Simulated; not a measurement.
Run this with the DFT code, driven from Python and show what comes out.

The script, `cs_alloy.py`:
```python
"""Mixing of Cs and K on the bcc lattice, after relaxing cells and atoms."""

from collections import Counter
import warnings

import dft
import numpy as np
import pandas as pd


def bcc(first, a):
    return (
        dft.Lattice.bcc(a)
        .space_group(229)
        .atom(first, (0, 0, 0))
        .primitive()
    )

A_FIRST, A_LAST = 6.07, 5.22


def compute(name, crystal):
    calc = crystal.calculation()
    calc = calc.functional(dft.Functional.PBE).basis(18 * dft.Ha)
    calc = calc.kpoints(spacing=0.15)
    calc = calc.occupations("cold", width=0.05)
    calc = calc.band_table()
    calc = calc.relax(force_tolerance=0.02, max_steps=60, cell=True)
    return calc.run()


def volume_per_atom(outcome):
    return abs(np.linalg.det(outcome.lattice.cell_ang)) / len(outcome.lattice.sites)


def counts(outcome):
    return Counter(site.symbol for site in outcome.lattice.sites)


def main() -> None:
    warnings.simplefilter("ignore", dft.DeckWarning)

    # ordered cells: the first k mixed sites take the second element
    phases = {}
    for k in range(2 + 1):
        a = A_FIRST + (A_LAST - A_FIRST) * k / 2
        cell = bcc("Cs", a).conventional().resolved()
        sites = [site.position for site in cell.sites if site.symbol == "Cs"]
        for position in sites[:k]:
            cell = cell.substitution("K", at=position, replaces="Cs")
        phases[f"Cs{2 - k}K{k}"] = cell.resolved()

    done = {}
    for name, crystal in phases.items():
        done[name] = compute(name, crystal)
        print(f"{name}: {done[name].report['energy_sigma0_ev']:.4f} eV, {len(done[name].lattice.sites)} atoms")

    # mixing quantities against the straight line between the end members, both on this lattice
    x = {name: counts(o)["K"] / (counts(o)["Cs"] + counts(o)["K"]) for name, o in done.items()}
    first, last = min(x, key=x.get), max(x, key=x.get)
    energy = {name: o.report["energy_sigma0_ev"] / len(o.lattice.sites) for name, o in done.items()}
    volume = {name: volume_per_atom(o) for name, o in done.items()}
    rows = []
    for name in sorted(done, key=x.get):
        line = lambda table: (1 - x[name]) * table[first] + x[name] * table[last]
        rows.append((name, x[name], 1000 * (energy[name] - line(energy)), volume[name], 100 * (volume[name] / line(volume) - 1)))
    print(pd.DataFrame(rows, columns=["cell", "x(K)", "E_mix (meV/atom)", "V (A^3/atom)", "excess V (%)"]).round(4).to_string(index=False))


if __name__ == "__main__":
    main()
```

```console
$ python cs_alloy.py
Cs2K0: -11341.5198 eV, 2 atoms
Cs1K1: -7208.5421 eV, 2 atoms
Cs0K2: -3075.5714 eV, 2 atoms
 cell  x(K)  E_mix (meV/atom)  V (A^3/atom)  excess V (%)
Cs2K0   0.0            0.0000      117.1796        0.0000
Cs1K1   0.5            1.7621       93.5887       -1.8696
Cs0K2   1.0            0.0000       73.5639        0.0000
```

Mixing energies: +2 meV an atom at x(K) = 0.50 (volume -1.9 % off the straight line). Values this small can change sign on a finer mesh.

Absolute energies stand on the zero of these potentials, so only differences at equal settings mean something. These are small ordered cells, with both end members on the same lattice, which need not be their own; they aren't random solutions. Differences under 10 to 15 meV an atom lie within the error of mesh and functional. The cells are prototypes set up for this calculation and needn't exist. Wall time of the script: 50 s on 1 thread of Arm Neoverse V2, with other jobs on the host, peak memory 0.61 GiB.
